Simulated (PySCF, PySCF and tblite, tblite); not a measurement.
# C6H6GeS: telling isomers apart by computed NMR, part 4 of 4

PySCF and tblite. Atoms count from 0. The steps go on from the part before.

## 21. Averages, isomer E: properties at B97-2/6-31G*

The job: settings as JSON, then the geometry in Å.

```
{"job": {"study": "conf", "smiles": "C#Cc1c[c]([GeH3])cs1", "search": {"seed": 3048, "n_embed": 45, "ff_keep": 10, "window": 2.5, "nmax": 3, "temps": [250, 298.15, 350], "t_ref": 298.15, "order": 0.001}, "level": {"nmr": {"xc": "B97-2", "basis": "6-31G*"}, "sp": {"xc": "B3LYP", "basis": "def2-SVP"}, "alter": {"geometry": "GFN1-xTB"}, "change": "B97-2/6-31G*; energies B3LYP/def2-SVP; GFN1-xTB geometries"}, "kind": "conf"}, "charge": 0, "multiplicity": 1}
C      3.867282     0.922257     0.136032
C      2.763369     0.440654     0.129477
C      1.472484    -0.118754     0.123532
C      0.276003     0.545646     0.195575
C     -0.848382    -0.327432     0.167636
Ge    -2.686936     0.264073     0.257267
C     -0.454513    -1.639774     0.073645
S      1.247206    -1.829436     0.019048
H      4.834105     1.349688     0.142024
H      0.199568     1.625456     0.266388
H     -3.598594    -0.913689     0.214033
H     -2.952956     1.023808     1.513105
H     -3.026625     1.168505    -0.879258
H     -1.092688    -2.511475     0.033533
```

What it wrote:

```text
conformer  sym    E(xTB)   E(DFT)   G(298.15 K)  weight  dipole/D
    1     Cs      0.000    0.000    0.000   1.0000    0.284

mean shielding (ppm) by class
class atoms           250 K   298.15 K      350 K
  0 C  0            115.048    115.048    115.048
  1 C  1            126.064    126.064    126.064
  2 C  2             75.509     75.509     75.509
  3 C  3             64.012     64.012     64.012
  4 C  4             74.193     74.193     74.193
  5 Ge 5           1709.575   1709.575   1709.575
  6 C  6             64.189     64.189     64.189
  7 S  7            295.094    295.094    295.094
  8 H  8             29.449     29.449     29.449
  9 H  9             25.096     25.096     25.096
 10 H  10,11,12      28.277     28.277     28.277
 11 H  13            25.424     25.424     25.424
```

Run time: 31 s. Hardware: 1 thread of Arm Neoverse V1, shared host. This counts the runs that the step sums up.

Against the first level, at 298 K (shieldings, ppm; largest changes first):

```
atoms  PBE0/pcSseg-1  B97-2/6-31G*  change
  Ge5           1580          1710    +130
   S7            214           295     +81
   C0           93.0         115.0   +22.1
   C2           53.5          75.5   +22.0
   C3           42.5          64.0   +21.5
   C6           43.4          64.2   +20.8
   C4           53.8          74.2   +20.4
   C1          105.7         126.1   +20.3
   H8          28.48         29.45   +0.97
  H13          24.50         25.42   +0.93
```

Weights: from PBE0/pcSseg-1 energies 1: 100 %; from B3LYP/def2-SVP energies 1: 100 % (with a dispersion term where the level has one and the same thermal terms, so they don't follow from the SCF energies alone). Times: 30 s and 31 s.

## 22. Assigning the signals

The job: settings as JSON, then the geometry in Å.

```
{"job": {"study": "set", "relation": "regioisomers", "members": [{"smiles": "[CH:1]#[C:2][c:3]1[cH:4][cH:5][s:6][c:7]1[GeH3:8]"}, {"smiles": "[CH:1]#[C:2][c:3]1[cH:4][s:5][cH:6][c:7]1[GeH3:8]"}, {"smiles": "[CH:1]#[C:2][c:3]1[cH:4][s:5][c:6]([GeH3:7])[cH:8]1"}, {"smiles": "[CH:1]#[C:2][c:3]1[s:4][cH:5][cH:6][c:7]1[GeH3:8]"}, {"smiles": "[CH:1]#[C:2][c:3]1[cH:4][c:5]([GeH3:6])[cH:7][s:8]1"}], "charge": 0, "search": {"seed": 3048, "n_embed": 45, "ff_keep": 10, "window": 2.5, "nmax": 3, "temps": [250, 298.15, 350], "t_ref": 298.15, "order": 0.001}, "level": {"nmr": {"xc": "PBE0", "basis": "pcSseg-1"}}, "dp4": {"C": [2.5, 10], "H": [0.12, 10]}, "second_levels": [{"nmr": {"xc": "LC-wPBE", "basis": "pcSseg-1", "solvent": "dimethylsulfoxide"}, "wide": true, "change": "LC-wPBE/pcSseg-1; solvent dimethylsulfoxide"}, {"nmr": {"xc": "B97-2", "basis": "6-31G*"}, "wide": true, "sp": {"xc": "B3LYP", "basis": "def2-SVP"}, "alter": {"geometry": "GFN1-xTB"}, "change": "B97-2/6-31G*; energies B3LYP/def2-SVP; GFN1-xTB geometries"}], "kind": "set"}, "charge": 0, "multiplicity": 1}
C      1.715233     0.864414    -2.072880
C      0.815589     0.429394    -1.406233
C     -0.248415    -0.083595    -0.637545
C     -1.450245    -0.603970    -1.189036
C     -2.308790    -1.034126    -0.234149
S     -1.681167    -0.816238     1.351469
C     -0.221576    -0.127793     0.735836
Ge     1.178715     0.449370     1.934308
H      2.499649     1.241370    -2.658467
H     -1.645288    -0.645626    -2.246010
H     -3.281307    -1.467715    -0.359862
H      1.851055     1.658488     1.382276
H      0.575736     0.761081     3.261966
H      2.200132    -0.625526     2.116161
```

What it wrote:

```text
isomer  G rel   conformers  SMILES
A     0.000      1   C#Cc1ccs[c]1[GeH3]
B     1.039      1   C#Cc1csc[c]1[GeH3]
C     0.998      1   C#Cc1cs[c]([GeH3])c1
D     0.781      1   C#Cc1scc[c]1[GeH3]
E     1.298      1   C#Cc1c[c]([GeH3])cs1

signals of isomer B at the second level: probabilities [0.02206, 0.11096, 0.86546, 0.0, 0.00152]

signals of isomer E at the second level: probabilities [1e-05, 2e-05, 0.0, 0.0, 0.99996]
```

The 5 candidates (regioisomers), with energies and dipoles from their ensembles above, at 298 K; shieldings at PBE0/pcSseg-1:

```csv
isomer,SMILES,conformers,ΔE,ΔG,μ rms (D)
A,C#Cc1ccs[c]1[GeH3],1,0.00,0.00,0.52
B,C#Cc1csc[c]1[GeH3],1,0.77,1.04,0.29
C,C#Cc1cs[c]([GeH3])c1,1,0.73,1.00,0.20
D,C#Cc1scc[c]1[GeH3],1,0.61,0.78,0.65
E,C#Cc1c[c]([GeH3])cs1,1,1.25,1.30,0.43
```

Energies in kcal/mol.

The signals of isomer B, computed at a second level (LC-wPBE/pcSseg-1 in dimethylsulfoxide), stand in for a spectrum. The test takes 6 C values, 3 H values (hydrogens on carbon alone). Each candidate's shieldings are matched to them as sorted lists by a straight-line fit, or by a shift alone where signals are few or close (slope 1; a small slope inflates the errors), and the errors are weighed by Student-t tails (C: width 2.5 ppm, H: width 0.12 ppm).

```csv
candidate,C slope,C mean error,C largest,H slope,H mean error,H largest,P(C),P(H),P(all)
A,0.95,2.8,6.3,1.00,0.09,0.14,0.8,18.6,2.2
B,0.93,3.0,4.8,1.00,0.04,0.06,1.0,74.8,11.1
C,1.02,1.5,2.5,1.00,0.12,0.18,92.5,6.4,86.5
D,0.89,4.1,9.3,1.00,0.36,0.54,0.0,0.0,0.0
E,0.94,2.4,5.4,1.00,0.22,0.32,5.6,0.2,0.2
```

Errors in ppm, probabilities in per cent.

The signals of isomer E, computed at a second level (B97-2/6-31G* on GFN1-xTB geometries), stand in for a spectrum. The test takes 6 C values, 3 H values (hydrogens on carbon alone). Each candidate's shieldings are matched to them as sorted lists by a straight-line fit, or by a shift alone where signals are few or close (slope 1; a small slope inflates the errors), and the errors are weighed by Student-t tails (C: width 2.5 ppm, H: width 0.12 ppm).

```
candidate  C slope  C mean error  C largest  H slope  H mean error  H largest  P(C)  P(H)  P(all)
        A     1.01           2.7        4.3     1.00          0.17       0.25   0.2   0.7     0.0
        B     0.98           2.8        6.5     1.00          0.15       0.23   0.1   1.8     0.0
        C     1.07           3.3        6.4     1.00          0.32       0.47   0.0   0.0     0.0
        D     0.95           2.7        5.8     1.00          0.18       0.27   0.1   0.4     0.0
        E     1.00           0.6        0.9     1.00          0.02       0.03  99.6  97.2   100.0
```

Errors in ppm, probabilities in per cent.

## 23. Results

The summary covers parts 1 to 4.

| quantity | value |
| --- | --- |
| conformers, isomer A | 1; the first in weight is no. 1 (C1), 100 % at 298 K |
| root-mean-square dipole, isomer A | 0.52 D |
| averaged 13C shifts, isomer A (PBE0/pcSseg-1) | 145.4, 139.7, 137.2, 133.9, 88.9, 84.0 ppm |
| averaged 1H shifts, isomer A (PBE0/pcSseg-1) | 7.47, 7.40, 4.25, 2.88 ppm |
| conformers, isomer B | 1; the first in weight is no. 1 (Cs), 100 % at 298 K |
| root-mean-square dipole, isomer B | 0.29 D |
| averaged 13C shifts, isomer B (PBE0/pcSseg-1) | 141.1, 140.3, 139.0, 130.0, 89.0, 83.6 ppm |
| averaged 1H shifts, isomer B (PBE0/pcSseg-1) | 7.58, 7.27, 4.16, 2.89 ppm |
| conformers, isomer C | 1; the first in weight is no. 1 (Cs), 100 % at 298 K |
| root-mean-square dipole, isomer C | 0.20 D |
| averaged 13C shifts, isomer C (PBE0/pcSseg-1) | 148.2, 145.8, 137.9, 126.2, 87.1, 82.7 ppm |
| averaged 1H shifts, isomer C (PBE0/pcSseg-1) | 7.77, 7.51, 4.22, 2.74 ppm |
| conformers, isomer D | 1; the first in weight is no. 1 (Cs), 100 % at 298 K |
| root-mean-square dipole, isomer D | 0.65 D |
| averaged 13C shifts, isomer D (PBE0/pcSseg-1) | 143.2, 137.9, 137.0, 136.4, 95.8, 82.4 ppm |
| averaged 1H shifts, isomer D (PBE0/pcSseg-1) | 7.23, 7.20, 4.16, 3.39 ppm |
| conformers, isomer E | 1; the first in weight is no. 1 (Cs), 100 % at 298 K |
| root-mean-square dipole, isomer E | 0.43 D |
| averaged 13C shifts, isomer E (PBE0/pcSseg-1) | 144.4, 143.6, 133.4, 133.1, 93.9, 81.2 ppm |
| averaged 1H shifts, isomer E (PBE0/pcSseg-1) | 7.54, 7.22, 4.12, 3.24 ppm |
| lowest in free energy | isomer A |
| signals of B (LC-wPBE/pcSseg-1 in dimethylsulfoxide) | best fit C, 87 % |
| signals of E (B97-2/6-31G* on GFN1-xTB geometries) | best fit E, 100 % |

What this shows: The search found one conformer for isomer A in the window, so the averages are its own values. Spin-orbit coupling is left out, which matters at and beside the heavy atoms. The search found one conformer for isomer B in the window, so the averages are its own values. The search found one conformer for isomer C in the window, so the averages are its own values. The search found one conformer for isomer D in the window, so the averages are its own values. The search found one conformer for isomer E in the window, so the averages are its own values. Between PBE0/pcSseg-1 and LC-wPBE/pcSseg-1 in dimethylsulfoxide, C3 of isomer B changes most, by 6.1 ppm of raw shielding. Going from PBE0/pcSseg-1 to B97-2/6-31G* moves Ge5 of isomer E most, by 130 ppm of raw shielding (the geometries differ too). The test prefers C (87 %) although the signals are those of B. Carbon and hydrogen point to different candidates. The test names the right isomer, E, with 100 %. The stand-in spectrum is computed, so it shares conformers and some errors with the candidates; a measured one would test harder.
